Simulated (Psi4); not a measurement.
**GeHCl3 (SMILES [Cl][GeH]([Cl])[Cl]) at B3LYP/cc-pVDZ**

Aim: the vertical ionisation energy of GeHCl3 at B3LYP/cc-pVDZ, from 2 runs. 

The calculation is run with Psi4 1.11.

4 further runs of the same task are left out: 4 set aside as unsound or not needed. Runs told in other sessions of the task aren't counted.

**1. Starting point**

The species is GeHCl3 (5 atoms), meant as a singlet with charge 0. As SMILES, `[Cl][GeH]([Cl])[Cl]`. The coordinates come from a PBE0-D4/def2-TZVP relaxation.

Bond lengths: Cl1–Ge2 2.126 Å, Ge2–Cl3 2.126 Å, Ge2–Cl4 2.126 Å, Ge2–H5 1.525 Å. Angles: Cl1–Ge2–Cl3 108.5°, Cl1–Ge2–Cl4 108.5°, Cl3–Ge2–Cl4 108.5°, Cl1–Ge2–H5 110.4°, Cl3–Ge2–H5 110.5°, Cl4–Ge2–H5 110.5°.

**2. A single-point energy at B3LYP/cc-pVDZ**

Input file calc.dat:

```
memory 1600 mb

molecule system {
  0 1
  Cl    -1.177700    -0.012800     1.700700
  Ge     0.102400     0.090600     0.006200
  Cl     1.117900    -1.767600    -0.185300
  Cl    -1.095100     0.385600    -1.725800
  H      1.102600     1.230700     0.163000
  symmetry c1
}

set {
  basis cc-pVDZ
  puream true
  scf_type pk
  dft_radial_points 250
  dft_spherical_points 1202
}

E, wfn = energy('b3lyp', return_wfn=True)
```

The run is started by

```
$ psi4 -i calc.dat -o calc.out -n 1
```

calc.out:

```text
[...]
  Running in c1 symmetry.
[...]
  Nuclear repulsion =  559.185580250140447
[...]
  Multiplicity = 1
[...]
  Nalpha       = 42
  Nbeta        = 42
[...]
    Number of basis functions: 86
[...]
   @RKS iter   1: -3457.80193407854358   -2.78989e+00   1.28880e-02 ADIIS/DIIS
[...]
   @RKS iter   8: -3458.39373947966442   -6.77255e-09   3.30233e-07 DIIS
[...]
    Orbital Energies [Eh]
    ---------------------
    Doubly Occupied:
       1A   -398.875938     2A   -101.556188     3A   -101.556185
       4A   -101.556183     5A    -49.915995     6A    -44.438166
       7A    -44.438166     8A    -44.437092     9A     -9.476055
      10A     -9.475999    11A     -9.475997    12A     -7.236752
      13A     -7.236750    14A     -7.236748    15A     -7.229499
      16A     -7.229497    17A     -7.229496    18A     -7.229416
      19A     -7.229414    20A     -7.229412    21A     -6.335257
      22A     -4.507193    23A     -4.507193    24A     -4.503128
      25A     -1.326852    26A     -1.326851    27A     -1.322605
      28A     -1.321618    29A     -1.321617    30A     -0.869065
      31A     -0.831997    32A     -0.831996    33A     -0.574924
      34A     -0.430903    35A     -0.425131    36A     -0.425130
[...]
  @RKS Final Energy: -3458.39373947966442
   => Energetics <=
    Nuclear Repulsion Energy =            559.1855802501404469
    One-Electron Energy =               -5915.2994206557432335
    Two-Electron Energy =                2029.9675148891567460
    DFT Exchange-Correlation Energy =    -132.2474139632183210
    Empirical Dispersion Energy =           0.0000000000000000
    VV10 Nonlocal Energy =                  0.0000000000000000
    Total Energy =                      -3458.3937394796644185
[...]
 Multipole Moments:
 ------------------------------------------------------------------------------------
     Multipole            Electronic (a.u.)      Nuclear  (a.u.)        Total (a.u.)
 ------------------------------------------------------------------------------------
 L = 1.  Multiply by 2.5417464519 to convert [e a0] to [Debye]
 Dipole X            :          1.2337422           -0.8405712            0.3931710
 Dipole Y            :          1.4063154           -0.9581349            0.4481804
 Dipole Z            :          0.1930725           -0.1315090            0.0615635
 Magnitude           :                                                    0.5993657
[...]
```

It took 1.9 min on 1 thread of Intel Xeon at 2.60GHz (Ice Lake), shared host; peak memory 1.3 GiB.

**3. The doublet cation at the same level**

Input file job.dat:

```
memory 1.6 GB

molecule geom {
  1 2
  Cl    -1.177700    -0.012800     1.700700
  Ge     0.102400     0.090600     0.006200
  Cl     1.117900    -1.767600    -0.185300
  Cl    -1.095100     0.385600    -1.725800
  H      1.102600     1.230700     0.163000
  symmetry c1
}

set {
  basis                cc-pVDZ
  reference            uks
  puream               true
  scf_type             pk
  dft_radial_points    250
  dft_spherical_points 1202
  maxiter              100
}

energy("b3lyp")
print_variables()
```

The run is started by

```
$ psi4 job.dat job.out -n 1
```

job.out:

```text
[...]
  Running in c1 symmetry.
[...]
  Nuclear repulsion =  559.185580250140447
[...]
  Multiplicity = 2
[...]
  Nalpha       = 42
  Nbeta        = 41
[...]
    Number of basis functions: 86
[...]
   @UKS iter   1: -3457.41032153132301   -2.39828e+00   1.28316e-02 DIIS/ADIIS
[...]
   @UKS iter  10: -3457.98006409849677   -3.03004e-07   6.10761e-07 DIIS
[...]
   @S^2 Observed:                7.541554131E-01
[...]
    Orbital Energies [Eh]
    ---------------------
    Alpha Occupied:
       1A   -399.086287     2A   -101.804177     3A   -101.804160
       4A   -101.804131     5A    -50.126874     6A    -44.649044
       7A    -44.649043     8A    -44.647693     9A     -9.722290
      10A     -9.722238    11A     -9.722213    12A     -7.482287
      13A     -7.482272    14A     -7.482244    15A     -7.480935
      16A     -7.480920    17A     -7.480894    18A     -7.473239
      19A     -7.473224    20A     -7.473198    21A     -6.546837
      22A     -4.719123    23A     -4.719122    24A     -4.713793
      25A     -1.539239    26A     -1.539238    27A     -1.533514
      28A     -1.533022    29A     -1.533022    30A     -1.105590
      31A     -1.071243    32A     -1.071227    33A     -0.791226
      34A     -0.651651    35A     -0.651646    36A     -0.639780
[...]
  @UKS Final Energy: -3457.98006409849677
   => Energetics <=
    Nuclear Repulsion Energy =            559.1855802501404469
    One-Electron Energy =               -5896.1711373582647866
    Two-Electron Energy =                2010.9587075731064942
    DFT Exchange-Correlation Energy =    -131.9532145634788094
    Empirical Dispersion Energy =           0.0000000000000000
    VV10 Nonlocal Energy =                  0.0000000000000000
    Total Energy =                      -3457.9800640984967686
  UHF NO Occupations:
  HONO-2 :   40  A 1.9991677
  HONO-1 :   41  A 1.9991676
[...]
 Multipole Moments:
 ------------------------------------------------------------------------------------
     Multipole            Electronic (a.u.)      Nuclear  (a.u.)        Total (a.u.)
 ------------------------------------------------------------------------------------
 L = 1.  Multiply by 2.5417464519 to convert [e a0] to [Debye]
 Dipole X            :          1.0494671           -0.8405712            0.2088959
 Dipole Y            :          1.1971031           -0.9581349            0.2389682
 Dipole Z            :          0.1638973           -0.1315090            0.0323883
 Magnitude           :                                                    0.3190490
[...]
```

It took 2.6 min on 1 thread of Intel Xeon at 2.60GHz (Ice Lake), shared host; peak memory 1.3 GiB.

**4. Results**

Level: B3LYP/cc-pVDZ.

```
                                          quantity           value
                      singlet GeHCl3: total energy  -3458.39374 Eh
                     singlet GeHCl3: dipole moment          1.52 D
                       singlet GeHCl3: HOMO energy        -8.96 eV
                       singlet GeHCl3: LUMO energy        -1.63 eV
                     singlet GeHCl3: HOMO–LUMO gap         7.33 eV
                      doublet cation: total energy  -3457.98006 Eh
doublet cation: HOMO energy (highest over α and β)       -14.95 eV
 doublet cation: LUMO energy (lowest over α and β)       -13.55 eV
                              doublet cation: ⟨S²⟩           0.754
vertical ionisation energy (to the doublet cation)       11.257 eV
```

Removing an electron at fixed nuclei costs 11.26 eV (260 kcal/mol). The negative HOMO energy of the first species, 8.96 eV, lies 2.30 eV below that difference.
